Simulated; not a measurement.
# SrC6: the cost of one run

Method: DFT PBE, scalar-relativistic, plane waves, PAW.

2 further runs of the same task are left out: 1 that didn't finish, 1 set aside as unsound or not needed.

**1. The structure to begin with**

The structure is hexagonal, space group P6/mmm (No. 191). The conventional cell has a = 3.991 Å, b = 3.991 Å, c = 6.680 Å, α = 90.00°, β = 90.00°, γ = 120.00°. Sr (site symmetry 6/mmm) is surrounded by 6 C at 2.00 Å. Around C (site symmetry mmm) lie 4 C at 2.00 Å. Around C (site symmetry mmm) lie 4 C at 2.00 Å and 2 Sr at 2.00 Å.

Structure file:

```cif
data_structure
_symmetry_space_group_name_H-M 'P6/mmm'
_symmetry_Int_Tables_number 191
_cell_length_a 3.9909
_cell_length_b 3.9909
_cell_length_c 6.6795
_cell_angle_alpha 90.000
_cell_angle_beta 90.000
_cell_angle_gamma 120.000
_cell_volume 92.13
loop_
_atom_site_label
_atom_site_type_symbol
_atom_site_symmetry_multiplicity
_atom_site_Wyckoff_symbol
_atom_site_fract_x
_atom_site_fract_y
_atom_site_fract_z
_atom_site_occupancy
Sr1 Sr 1 b 0.00000 0.00000 0.50000 1
C1 C 3 f 0.50000 0.00000 0.00000 1
C2 C 3 g 0.50000 0.00000 0.50000 1
```

Recipe of the guess: random cell by space group and Wyckoff sites (P6/mmm, No. 191). The dimensions are guesses.

**2. Probe: one point on a coarse mesh**

The input, input.yaml:

```yaml
crystal:
  lattice:
    - [3.99090517, 0.0, 0.0]
    - [-1.99545259, 3.45622526, 0.0]
    - [0.0, 0.0, 6.6795259]
  atoms:
    - { symbol: Sr, position: [0.0, 0.0, 0.5] }
    - { symbol: C, position: [0.5, 0.0, 0.0] }
    - { symbol: C, position: [0.0, 0.5, 0.0] }
    - { symbol: C, position: [0.5, 0.5, 0.0] }
    - { symbol: C, position: [0.5, 0.0, 0.5] }
    - { symbol: C, position: [0.0, 0.5, 0.5] }
    - { symbol: C, position: [0.5, 0.5, 0.5] }
basis:
  ecutwfc: 420
kpoints:
  mp_grid: { grid: [6, 6, 4] }
hamiltonian:
  xc: pbe
scf:
  occupations: { method: gaussian, width: 0.1 }
  lower_state_search: "off"
output:
  forces: true
  stress: true
  eigenvalues: true
```

On the command line:

```bash
$ dft run input.yaml --threads 1 --pin off --max-ram 2560MiB --backend cpu --events-out ev --progress --plain --runs-dir out
```

**Question.** How long does this run take on 1 thread of Intel Xeon at 2.70GHz, shared host, and how much memory does it need?

About 3.3 s, with a peak of 0.36 GiB.
